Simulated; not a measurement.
# Na3ScTe3: what a guessed cell relaxes into

The task: take a trial cell of Na3ScTe3 to zero force and stress.

Program: an electronic-structure code. Level of theory: DFT PBE, scalar-relativistic, plane waves, PAW. These are calculated values, not measurements.

## Step 1: The structure to begin with

The structure is cubic, space group Pm-3m (No. 221). Conventional cell: a = 5.769 Å, b = 5.769 Å, c = 5.769 Å, α = 90.00°, β = 90.00°, γ = 90.00°. Na (site symmetry 4/mmm) is surrounded by 2 Sc at 2.88 Å and 4 Te at 2.88 Å. Sc (site symmetry m-3m) has 6 Na at 2.88 Å as nearest neighbours. Te (site symmetry 4/mmm) is surrounded by 4 Na at 2.88 Å.

As a file:

```
Na Sc Te
1.0
     5.76862    0.00000    0.00000
     0.00000    5.76862    0.00000
     0.00000    0.00000    5.76862
Na Sc Te
3 1 3
Direct
  0.50000 0.50000 0.00000
  0.00000 0.50000 0.50000
  0.50000 0.00000 0.50000
  0.50000 0.50000 0.50000
  0.50000 0.00000 0.00000
  0.00000 0.50000 0.00000
  0.00000 0.00000 0.50000
```

The cell is invented: species swapped into a database cell of La3GaBr3 (Pm-3m, No. 221), with Na on the La sites, Sc on the Ga sites and Te on the Br sites. Its size is a rough estimate.

## Step 2: Probe: one point on a coarse mesh

File input.yaml:

```yaml
crystal:
  lattice:
    - [5.76862373, 0.0, 0.0]
    - [0.0, 5.76862373, 0.0]
    - [0.0, 0.0, 5.76862373]
  atoms:
    - { symbol: Na, position: [0.5, 0.5, 0.0] }
    - { symbol: Na, position: [0.0, 0.5, 0.5] }
    - { symbol: Na, position: [0.5, 0.0, 0.5] }
    - { symbol: Sc, position: [0.5, 0.5, 0.5] }
    - { symbol: Te, position: [0.5, 0.0, 0.0] }
    - { symbol: Te, position: [0.0, 0.5, 0.0] }
    - { symbol: Te, position: [0.0, 0.0, 0.5] }
basis:
  ecutwfc: 420
kpoints:
  mp_grid: { grid: [4, 4, 4] }
hamiltonian:
  xc: pbe
scf:
  occupations: { method: gaussian, width: 0.1 }
  lower_state_search: "off"
output:
  forces: true
  stress: true
  eigenvalues: true
```

Run with:

```bash
$ dft run input.yaml --threads 1 --pin off --max-ram 2048MiB --backend cpu --events-out ev --progress --plain --runs-dir out
```

Output (excerpt; [...] marks lines left out):

```text
[...]
SCF converged after 9 iterations
Free energy (F): -27532.454472 eV
[...]
E sigma→0 (E₀):  -27532.414013 eV
Entropy (-TS):   -0.080918 eV (-11.560 meV/atom)
Fermi energy:    6.912459 eV
[...]
--- Forces (eV/Å), atoms counted from 1 ---
  atom   1  Na     0.00000000     0.00000000     0.00000000
  atom   2  Na     0.00000000     0.00000000     0.00000000
  atom   3  Na     0.00000000    -0.00000000     0.00000000
  atom   4  Sc    -0.00000000    -0.00000000    -0.00000000
  atom   5  Te    -0.00000000    -0.00000000    -0.00000000
  atom   6  Te     0.00000000     0.00000000    -0.00000000
  atom   7  Te     0.00000000     0.00000000     0.00000000
[...]
--- Stress (GPa, compression-positive) ---
        5.308954       0.000000       0.000000
        0.000000       5.308954      -0.000000
        0.000000       0.000000       5.308954
  P = ⅓ Tr σ = 5.3090 GPa (53.090 kbar)
--- Band table (eV; the first three rows and the last of 10) ---
[...]
```

Run time: 7.4 s. Hardware: 1 thread of Arm Neoverse V1, shared host; peak memory 0.45 GiB.

The probe gives pressure 5.3 GPa, largest force 0.00 eV/Å, gap on this mesh none (metal). A cheap, loose relaxation comes first.

## Step 3: A loose first relaxation

Edit input.yaml of step 2 so:

```diff
@@ -26 +26,6 @@
   eigenvalues: true
+relax:
+  adjacent_minimum: "off"
+  f_tol: 0.04
+  max_steps: 70
+  cell: { stress_tol: 0.4 }
```

Run with:

```bash
$ dft run input.yaml --threads 1 --pin off --max-ram 2048MiB --backend cpu --events-out ev --progress --plain --runs-dir out
```

Output:

```text
Warning: RAYON_NUM_THREADS=1 ignored (pool sized by the plan → 1); use --threads N
Engine: dft, aarch64-unknown-linux-gnu
Pseudopotentials: kind: paw
Pseudopotential: Na, paw, valence charge 9, recommended cutoff 420 eV (normal), Na.paw
Pseudopotential: Sc, paw, valence charge 11, recommended cutoff 420 eV (normal), Sc.paw
Pseudopotential: Te, paw, valence charge 16, recommended cutoff 420 eV (normal), Te.paw
Functional definition: PBE
  parameter kappa = 0.804
  parameter beta = 0.06672455060314922
  exchange = pbe_x(kappa = kappa, mu = beta*pi^2/3)
  correlation = pbe_c(beta = beta)
Crystal: 7 atoms, lattice volume = 191.963 Å³
Basis set: ecut = 420 eV, 3743 PW (Γ), exchange–correlation on 80×80×80 points (8 copies of the dense FFT grid, shifted against one another)
Bands: 52, of which v1, the nominal top of the filled ones, is band 43 counted from 1 (42 counted from 0)
Symmetry: 48 space group operations
Space group: Pm-3m (ITA 221), of the structure as read, at distance tolerance 5.8e-5 Å
k-points: 10 of 64
Non-local potential: Na, projectors of the file, l = 0: 3, l = 1: 2, l = 2: 1
Non-local potential: Sc, projectors of the file, l = 0: 3, l = 1: 2, l = 2: 3, l = 3: 1
Non-local potential: Te, projectors of the file, l = 0: 2, l = 1: 2, l = 2: 2, l = 3: 2
PAW form: soft (Blöchl's): semilocal exchange-correlation on the pseudo side does not see the compensation charge
PAW one-centre angular grid: Na, 110 points (default); XC on 64 Gauss nodes
PAW one-centre angular grid: Sc, 590 points (default); XC on 64 Gauss nodes
PAW one-centre angular grid: Te, 590 points (default); XC on 64 Gauss nodes
Initial density: superposition of atomic densities (neutral atoms: chi_scale 0, normalization atom), corrected by the library's trained network
Initial wavefunctions: pseudopotential atomic-orbital guess
Functional: x = pbe(κ = 0.804, μ = 0.2195149727645171), c = pbe(β = 0.06672455060314922)
SCF iter   1: F=—  HF=-27532.454514 eV  |F-HF|=—  |Δ(HF+E_count)|=         —  Δρ=7.29e-3  dr2=1.94e-1  ethr=1.77e-3  ⟨swp⟩=7.4  Hψ=2025  notcnv=0
preconditioner: auto → LDOS  [metal: Δε(μ)=0.006 eV  Ē_g=5.345 eV  σ=0.100 eV  W_gap=0.04  n_scr=32 (ndim 8)  ℏωp=13.1 eV  f_vac=0.011  D(μ)=17.15/eV (n_scr^D=202)  β→1.0]
SCF iter   2: F=—  HF=-27532.452067 eV  |F-HF|=—  |Δ(HF+E_count)|=   2.45e-3  Δρ=2.42e-3  dr2=2.67e-2  ethr=2.26e-4  ⟨swp⟩=1.7  Hψ=615  notcnv=0
SCF iter   3: F=—  HF=-27532.454856 eV  |F-HF|=—  |Δ(HF+E_count)|=   2.79e-3  Δρ=2.00e-3  dr2=2.44e-2  ethr=3.10e-5  ⟨swp⟩=2.8  Hψ=912  notcnv=0  defer=1
SCF iter   4: F=—  HF=-27532.453958 eV  |F-HF|=—  |Δ(HF+E_count)|=   8.98e-4  Δρ=7.40e-4  dr2=3.13e-3  ethr=2.83e-5  ⟨swp⟩=1.0  Hψ=511  notcnv=0  defer=1
SCF iter   5: F=—  HF=-27532.454301 eV  |F-HF|=—  |Δ(HF+E_count)|=   3.43e-4  Δρ=1.84e-4  dr2=1.09e-4  ethr=3.64e-6  ⟨swp⟩=1.6  Hψ=519  notcnv=0  defer=1
SCF iter   6: F=—  HF=-27532.454331 eV  |F-HF|=—  |Δ(HF+E_count)|=   2.99e-5  Δρ=5.12e-5  dr2=6.15e-6  ethr=1.27e-7  ⟨swp⟩=2.0  Hψ=714  notcnv=0  defer=1
SCF iter   7: F=—  HF=-27532.454472 eV  |F-HF|=—  |Δ(HF+E_count)|=   1.41e-4  Δρ=3.33e-5  dr2=3.87e-6  ethr=7.15e-9  ⟨swp⟩=2.0  Hψ=963  notcnv=0  defer=1
SCF iter   8: F=—  HF=-27532.454472 eV  |F-HF|=—  |Δ(HF+E_count)|=   4.35e-9  Δρ=1.30e-5  dr2=5.56e-7  ethr=4.50e-9  ⟨swp⟩=2.6  Hψ=684  notcnv=0  defer=1
SCF iter   9: F=-27532.454472 eV  HF=-27532.454472 eV  |F-HF|=3.85e-8  |Δ(HF+E_count)|=   4.78e-8  Δρ=4.48e-6  dr2=6.76e-8  ethr=1.16e-10  ⟨swp⟩=8.6  Hψ=1986  notcnv=0
SCF 1 converged in 9 iterations: F = -27532.454472 eV  dr2 = 6.76e-8
relax step   1: F+E_penalty+E_count = -27532.45447185 eV  Δ(F+E_penalty+E_count) = +0.000e0 eV  max|allowed force component| = 7.265e-29 eV/Å  Δτ_max = 0.0000 Å  P = +5.309 GPa  Ω = 191.963 Å³  (9 SCF iters, dr2 threshold 1.00e-7 eV, accepted)
Crystal: 7 atoms, lattice volume = 221.237 Å³
Basis set: ecut = 420 eV, 4385 PW (Γ), exchange–correlation on 80×80×80 points (8 copies of the dense FFT grid, shifted against one another)
Initial density: handed on by an earlier stage of this run
Initial wavefunctions: those handed on with the density
SCF iter   1: F=—  HF=-27533.468102 eV  |F-HF|=—  |Δ(HF+E_count)|=         —  Δρ=2.79e-2  dr2=7.33e0  ethr=3.10e-3  ⟨swp⟩=7.7  Hψ=2116  notcnv=0
preconditioner: auto → LDOS  [metal: Δε(μ)=0.086 eV  Ē_g=5.210 eV  σ=0.100 eV  W_gap=0.42  n_scr=56 (ndim 8)  ℏωp=12.2 eV  f_vac=0.021  D(μ)=6.39/eV (n_scr^D=32)  β→1.0]
SCF iter   2: F=—  HF=-27537.600056 eV  |F-HF|=—  |Δ(HF+E_count)|=    4.13e0  Δρ=1.76e-1  dr2=1.81e2  ethr=3.10e-3  ⟨swp⟩=3.0  Hψ=1134  notcnv=0  defer=27  recentre
SCF iter   3: F=—  HF=-27533.235556 eV  |F-HF|=—  |Δ(HF+E_count)|=    4.36e0  Δρ=2.38e-2  dr2=4.70e0  ethr=3.10e-3  ⟨swp⟩=3.0  Hψ=1116  notcnv=0  defer=7
SCF iter   4: F=—  HF=-27532.991168 eV  |F-HF|=—  |Δ(HF+E_count)|=   2.44e-1  Δρ=4.54e-3  dr2=8.41e-2  ethr=3.10e-3  ⟨swp⟩=1.3  Hψ=594  notcnv=0  defer=14
SCF iter   5: F=—  HF=-27532.988180 eV  |F-HF|=—  |Δ(HF+E_count)|=   2.99e-3  Δρ=2.04e-3  dr2=1.53e-2  ethr=9.77e-5  ⟨swp⟩=2.0  Hψ=554  notcnv=0  defer=16
SCF iter   6: F=—  HF=-27532.987810 eV  |F-HF|=—  |Δ(HF+E_count)|=   3.70e-4  Δρ=2.50e-4  dr2=1.74e-4  ethr=1.78e-5  ⟨swp⟩=1.8  Hψ=539  notcnv=0  defer=16
SCF iter   7: F=—  HF=-27532.988360 eV  |F-HF|=—  |Δ(HF+E_count)|=   5.50e-4  Δρ=1.60e-4  dr2=8.10e-5  ethr=2.03e-7  ⟨swp⟩=3.0  Hψ=970  notcnv=0  defer=16
SCF iter   8: F=—  HF=-27532.988397 eV  |F-HF|=—  |Δ(HF+E_count)|=   3.65e-5  Δρ=8.71e-5  dr2=5.07e-5  ethr=9.42e-8  ⟨swp⟩=2.2  Hψ=669  notcnv=0  defer=16
SCF iter   9: F=—  HF=-27532.988404 eV  |F-HF|=—  |Δ(HF+E_count)|=   6.55e-6  Δρ=3.81e-5  dr2=5.41e-6  ethr=5.90e-8  ⟨swp⟩=1.4  Hψ=513  notcnv=0  defer=16
SCF iter  10: F=—  HF=-27532.988405 eV  |F-HF|=—  |Δ(HF+E_count)|=   1.23e-6  Δρ=2.09e-5  dr2=1.74e-6  ethr=6.29e-9  ⟨swp⟩=1.6  Hψ=515  notcnv=0  defer=16
SCF iter  11: F=-27532.988405 eV  HF=-27532.988405 eV  |F-HF|=1.28e-8  |Δ(HF+E_count)|=   5.43e-7  Δρ=5.38e-6  dr2=7.39e-8  ethr=8.14e-10  ⟨swp⟩=9.3  Hψ=1915  notcnv=0
SCF 2 converged in 11 iterations: F = -27532.988405 eV  dr2 = 7.39e-8
relax step   2: F+E_penalty+E_count = -27532.98840527 eV  Δ(F+E_penalty+E_count) = -5.339e-1 eV  max|allowed force component| = 3.510e-29 eV/Å  Δτ_max = 0.0000 Å  P = +1.047 GPa  Ω = 221.237 Å³  energy of the carried Pulay correction = -2.865e-3 eV  (11 SCF iters, dr2 threshold 7.00e-7 eV, accepted)
Crystal: 7 atoms, lattice volume = 229.836 Å³
Basis set: ecut = 420 eV, 4457 PW (Γ), exchange–correlation on 80×80×80 points (8 copies of the dense FFT grid, shifted against one another)
iter 1 solved again at ethr=1.42e-3 eV; its pass at ethr=3.10e-3 eV (dr2=1.22e0 eV) is discarded
SCF iter   1: F=—  HF=-27533.060771 eV  |F-HF|=—  |Δ(HF+E_count)|=         —  Δρ=1.22e-2  dr2=1.22e0  ethr=1.42e-3  ⟨swp⟩=1.0  Hψ=2160  notcnv=0
preconditioner: auto → LDOS  [metal: Δε(μ)=0.024 eV  Ē_g=4.804 eV  σ=0.100 eV  W_gap=0.13  n_scr=56 (ndim 8)  ℏωp=12.0 eV  f_vac=0.021  D(μ)=14.32/eV (n_scr^D=146)  β→1.0]
SCF iter   2: F=—  HF=-27533.032733 eV  |F-HF|=—  |Δ(HF+E_count)|=   2.80e-2  Δρ=1.01e-2  dr2=6.82e-1  ethr=1.42e-3  ⟨swp⟩=1.9  Hψ=550  notcnv=0  defer=1
SCF iter   3: F=—  HF=-27533.021303 eV  |F-HF|=—  |Δ(HF+E_count)|=   1.14e-2  Δρ=6.15e-4  dr2=2.77e-3  ethr=7.93e-4  ⟨swp⟩=1.8  Hψ=558  notcnv=0
SCF iter   4: F=—  HF=-27533.021664 eV  |F-HF|=—  |Δ(HF+E_count)|=   3.61e-4  Δρ=1.85e-3  dr2=2.27e-2  ethr=3.22e-6  ⟨swp⟩=2.1  Hψ=567  notcnv=0
SCF iter   5: F=—  HF=-27533.021283 eV  |F-HF|=—  |Δ(HF+E_count)|=   3.81e-4  Δρ=8.26e-4  dr2=4.54e-3  ethr=3.22e-6  ⟨swp⟩=1.2  Hψ=521  notcnv=0
SCF iter   6: F=—  HF=-27533.021180 eV  |F-HF|=—  |Δ(HF+E_count)|=   1.03e-4  Δρ=8.02e-5  dr2=5.08e-5  ethr=3.22e-6  ⟨swp⟩=1.1  Hψ=520  notcnv=0
SCF iter   7: F=—  HF=-27533.021667 eV  |F-HF|=—  |Δ(HF+E_count)|=   4.88e-4  Δρ=8.01e-5  dr2=3.65e-5  ethr=5.91e-8  ⟨swp⟩=2.0  Hψ=690  notcnv=0
SCF iter   8: F=—  HF=-27533.021667 eV  |F-HF|=—  |Δ(HF+E_count)|=   2.75e-8  Δρ=6.29e-5  dr2=2.45e-5  ethr=4.25e-8  ⟨swp⟩=1.0  Hψ=518  notcnv=0
SCF iter   9: F=—  HF=-27533.021667 eV  |F-HF|=—  |Δ(HF+E_count)|=   2.48e-7  Δρ=3.47e-5  dr2=7.34e-6  ethr=2.84e-8  ⟨swp⟩=1.0  Hψ=518  notcnv=0
SCF iter  10: F=-27533.021667 eV  HF=-27533.021667 eV  |F-HF|=2.64e-7  |Δ(HF+E_count)|=   1.22e-7  Δρ=7.25e-6  dr2=3.06e-7  ethr=8.14e-10  ⟨swp⟩=3.5  Hψ=1761  notcnv=0
SCF 3 converged in 10 iterations: F = -27533.021667 eV  dr2 = 3.06e-7
relax step   3: F+E_penalty+E_count = -27533.02166650 eV  Δ(F+E_penalty+E_count) = -3.326e-2 eV  max|allowed force component| = 2.349e-29 eV/Å  Δτ_max = 0.0000 Å  P = +0.245 GPa  Ω = 229.836 Å³  energy of the carried Pulay correction = -3.632e-3 eV  (10 SCF iters, dr2 threshold 7.00e-7 eV, accepted)
Basis set: ecut = 420 eV, 4457 PW (Γ), exchange–correlation on 90×90×90 points (8 copies of the dense FFT grid, shifted against one another)
Initial wavefunctions: pseudopotential atomic-orbital guess (no wavefunctions were taken with the density)
iter 1 solved again at ethr=1.57e-7 eV; its pass at ethr=3.10e-3 eV (dr2=1.35e-4 eV) is discarded
SCF iter   1: F=—  HF=-27533.013222 eV  |F-HF|=—  |Δ(HF+E_count)|=         —  Δρ=5.96e-4  dr2=4.39e-5  ethr=1.57e-7  ⟨swp⟩=3.6  Hψ=3198  notcnv=0
preconditioner: auto → LDOS  [metal: Δε(μ)=0.005 eV  Ē_g=4.799 eV  σ=0.100 eV  W_gap=0.03  n_scr=56 (ndim 8)  ℏωp=12.0 eV  f_vac=0.023  D(μ)=18.47/eV (n_scr^D=202)  β→1.0]
SCF iter   2: F=—  HF=-27533.025475 eV  |F-HF|=—  |Δ(HF+E_count)|=   1.23e-2  Δρ=6.98e-5  dr2=2.91e-5  ethr=5.11e-8  ⟨swp⟩=2.8  Hψ=971  notcnv=0
SCF iter   3: F=—  HF=-27533.025469 eV  |F-HF|=—  |Δ(HF+E_count)|=   6.31e-6  Δρ=2.25e-5  dr2=1.96e-6  ethr=3.39e-8  ⟨swp⟩=2.1  Hψ=675  notcnv=0
SCF iter   4: F=—  HF=-27533.025437 eV  |F-HF|=—  |Δ(HF+E_count)|=   3.17e-5  Δρ=1.45e-5  dr2=1.09e-6  ethr=2.28e-9  ⟨swp⟩=2.0  Hψ=948  notcnv=0
SCF iter   5: F=—  HF=-27533.025437 eV  |F-HF|=—  |Δ(HF+E_count)|=   2.13e-8  Δρ=3.96e-6  dr2=1.06e-7  ethr=1.27e-9  ⟨swp⟩=2.0  Hψ=664  notcnv=0
SCF iter   6: F=—  HF=-27533.025437 eV  |F-HF|=—  |Δ(HF+E_count)|=   5.92e-9  Δρ=1.60e-6  dr2=1.58e-8  ethr=1.23e-10  ⟨swp⟩=1.0  Hψ=520  notcnv=0
SCF iter   7: F=-27533.025437 eV  HF=-27533.025437 eV  |F-HF|=1.09e-10  |Δ(HF+E_count)|=   1.16e-9  Δρ=3.34e-7  dr2=2.32e-10  ethr=5.21e-12  ⟨swp⟩=5.2  Hψ=1735  notcnv=0
SCF 4 converged in 7 iterations: F = -27533.025437 eV  dr2 = 2.32e-10
relax step   4: F+E_penalty+E_count = -27533.02543679 eV  Δ(F+E_penalty+E_count) = -3.770e-3 eV  max|allowed force component| = 1.248e-29 eV/Å  Δτ_max = 0.0000 Å  P = +0.263 GPa  Ω = 229.836 Å³  stress off target by 2.63e-1 GPa  SCF on the basis re-selected at this cell (its energy is not comparable with the rows above)  (7 SCF iters)
basis re-selected at this cell: Δ(F+E_penalty+E_count) = -3.770e-3 eV, ΔP = +0.018 GPa vs the last step (what re-selecting the basis moved, of the pressure what is left beyond the Pulay correction that the steps carried, after the strain that the cell walked since its last selection, with what the two solves' SCF thresholds leave and, on support functions, any second-order correction that the steps lacked; it is no measure of the basis error at this ecutwfc). The dense FFT grid was sized anew with the basis: this SCF ran on 45×45×45 points, the steps before it on 40×40×40, so part of this shift can come from that change (see relax.cell in the input reference). This SCF's stress stands 2.63e-1 GPa from its target on what of the cell is left free (relax.cell.stress_tol is 4.00e-1 GPa) and its largest allowed force component is 1.25e-29 eV/Å (relax.f_tol is 4.00e-2 eV/Å): within both
SCF converged after 7 iterations
Free energy (F): -27533.025437 eV
Harris-Foulkes:  -27533.025437 eV  (|F-HF|=1.09e-10)
Internal energy: -27532.933196 eV  (E = F + TS)
E sigma→0 (E₀):  -27532.979316 eV
Entropy (-TS):   -0.092241 eV (-13.177 meV/atom)
Fermi energy:    4.958067 eV
--- Per-component energies (eV) ---
  E_band       = -1766.437095
  E_kinetic    = 1158.441268
  E_local      = -9360.155345  (includes V_loc(G=0)·N_el)
  E_nonlocal   = -497.962853
  E_hartree    = 4447.480722
  E_xc         = -589.128908
  E_vxc        = -585.019010  (∫ρ·V_xc dr)
  E_paw        = -15732.767570  (= ΣΔE_a)
  E_vpaw       = -1376.702060  (= ΣTr[D̂ρ^β])
  E_aug_tail   = -0.000314  (compensation charges beyond the density's cutoff)
  E_ewald      = -6958.840196
  E_smearing   = -0.092241  (= −TS)
  E_closure    = 0.000000  (closes the sum)
  Σ components = -27533.025437   (vs F -27533.025437, Δ=0.00e0)
--- Forces (eV/Å), atoms counted from 1 ---
  atom   1  Na    -0.00000000    -0.00000000    -0.00000000
  atom   2  Na     0.00000000    -0.00000000     0.00000000
  atom   3  Na     0.00000000     0.00000000    -0.00000000
  atom   4  Sc     0.00000000    -0.00000000     0.00000000
  atom   5  Te    -0.00000000    -0.00000000     0.00000000
  atom   6  Te     0.00000000    -0.00000000     0.00000000
  atom   7  Te     0.00000000     0.00000000     0.00000000
  max |Σ_I F_I| component: 4.69e-29 eV/Å
--- Stress (GPa, compression-positive) ---
        0.263419      -0.000000       0.000000
       -0.000000       0.263419       0.000000
        0.000000       0.000000       0.263419
  P = ⅓ Tr σ = 0.2634 GPa (2.634 kbar)
--- Band table (eV; the first three rows and the last of 10) ---
  k-point 0: bands = ["-46.9833", "-46.9826", "-46.9826", "-46.4016", "-31.1159", "-31.1152", "-31.1152", "-31.1079", "-31.1079", "-31.1079", "-31.1061", "-31.1061", "-31.1061", "-31.1007", "-31.1007", "-31.0998", "-31.0884", "-31.0884", "-31.0884", "-25.0196", "-25.0196", "-25.0196", "-18.9992", "-18.9992", "-18.9992", "-18.8723", "-18.8723", "-18.8723", "-18.8716", "-18.8716", "-18.8716", "-5.5045", "-4.7922", "-4.7922", "2.4582", "2.4582", "2.4582", "3.6050", "3.8229", "3.8229", "3.8229", "4.8281", "4.8281", "4.9830", "4.9830", "4.9830", "5.0804", "5.0804", "5.0804", "8.7191", "8.7191", "8.7191"]
  k-point 1: bands = ["-46.9832", "-46.9826", "-46.9826", "-46.4017", "-31.1158", "-31.1153", "-31.1152", "-31.1079", "-31.1076", "-31.1076", "-31.1063", "-31.1063", "-31.1061", "-31.1007", "-31.1006", "-31.0999", "-31.0884", "-31.0884", "-31.0884", "-25.0196", "-25.0196", "-25.0190", "-19.0007", "-18.9992", "-18.9992", "-18.8723", "-18.8722", "-18.8722", "-18.8717", "-18.8717", "-18.8715", "-5.4134", "-4.8900", "-4.7777", "2.2244", "2.5987", "2.5987", "3.4500", "3.5838", "3.5838", "3.9725", "4.8280", "4.8280", "4.9127", "5.0206", "5.0897", "5.1531", "5.3305", "5.3305", "7.5669", "8.1315", "8.1315"]
  k-point 2: bands = ["-46.9831", "-46.9827", "-46.9826", "-46.4017", "-31.1157", "-31.1154", "-31.1152", "-31.1079", "-31.1070", "-31.1070", "-31.1070", "-31.1070", "-31.1061", "-31.1008", "-31.1004", "-31.1002", "-31.0884", "-31.0884", "-31.0884", "-25.0196", "-25.0196", "-25.0184", "-19.0023", "-18.9991", "-18.9991", "-18.8723", "-18.8720", "-18.8720", "-18.8719", "-18.8719", "-18.8715", "-5.2546", "-5.0554", "-4.7632", "2.0775", "2.8480", "2.8480", "3.1935", "3.2549", "3.2549", "4.0518", "4.6967", "4.6967", "5.0116", "5.0991", "5.3541", "5.5915", "5.5915", "5.7011", "6.3593", "7.6844", "7.6844"]
  k-point 9: bands = ["-46.9827", "-46.9827", "-46.9827", "-46.4021", "-31.1155", "-31.1155", "-31.1155", "-31.1071", "-31.1071", "-31.1071", "-31.1069", "-31.1069", "-31.1069", "-31.1005", "-31.1005", "-31.1005", "-31.0887", "-31.0883", "-31.0883", "-25.0183", "-25.0183", "-25.0183", "-19.0068", "-18.9999", "-18.9999", "-18.8759", "-18.8759", "-18.8759", "-18.8679", "-18.8679", "-18.8679", "-4.9814", "-4.9814", "-4.9814", "1.9651", "1.9651", "1.9651", "2.4402", "3.7106", "4.6019", "4.6019", "4.6019", "5.0855", "5.0855", "5.1666", "5.1666", "5.1666", "5.2754", "5.2754", "8.8082", "8.8082", "8.8082"]
--- Relaxed structure (3 steps of the walk, 3 accepted, 1 SCFs on fresh bases) ---
  F+E_penalty+E_count = -27533.02543679 eV   max|allowed force component| = 1.248e-29 eV/Å   (the final SCF, on the basis selected at the relaxed cell)
  cell:  # Å, volume = 229.8364 Å³
    - [6.125472897113107, -1.0913603018194335e-33, 7.703719777548943e-34]
    - [-1.0913603018194335e-33, 6.125472897113107, 0.0]
    - [7.703719777548943e-34, 0.0, 6.125472897113107]
  atoms:
    - { symbol: Na, position: [0.5, 0.5, -1.5036974258978693e-46] }
    - { symbol: Na, position: [-1.384599030416161e-46, 0.5, 0.5] }
    - { symbol: Na, position: [0.5, -6.965866298030684e-46, 0.5] }
    - { symbol: Sc, position: [0.5, 0.5, 0.5] }
    - { symbol: Te, position: [0.5, 7.264574482030588e-47, 1.4646750611305232e-48] }
    - { symbol: Te, position: [-5.534440429893708e-46, 0.5, 2.1689044071993206e-47] }
    - { symbol: Te, position: [-5.5342266087169e-46, -8.314133560930724e-48, 0.5] }
```

Run time: 37 s. Hardware: 1 thread of Arm Neoverse V1, shared host; peak memory 0.51 GiB.

Step by step:

```
step  energy from step 1 (eV/cell)  largest force component (eV/Å)  pressure (GPa)  volume (Å³)
   1                        0.0000                          0.0000            5.31       191.96
   2                       -0.5339                          0.0000            1.05       221.24
   3                       -0.5672                          0.0000            0.25       229.84
   4                       -0.5710                          0.0000            0.26       229.84
```

Step 1 is the start. Step 4 repeats the geometry before it on a plane-wave basis chosen anew for that cell, so its energy need not be comparable with the rows above.

|  | before | after | change |
| --- | --- | --- | --- |
| a (Å) | 5.769 | 6.125 | +6.2 % |
| b (Å) | 5.769 | 6.125 | +6.2 % |
| c (Å) | 5.769 | 6.125 | +6.2 % |
| volume (Å³/atom) | 27.42 | 32.83 | +19.7 % |
| shortest distance (Å) | 2.884 | 3.063 | +6.2 % |
| space group (0.01 Å) | Pm-3m | Pm-3m | same |

Forces and stress were held to the start's 48 operations: a distortion of lower symmetry was not tested.

(Part 1 of 2 ends here.)
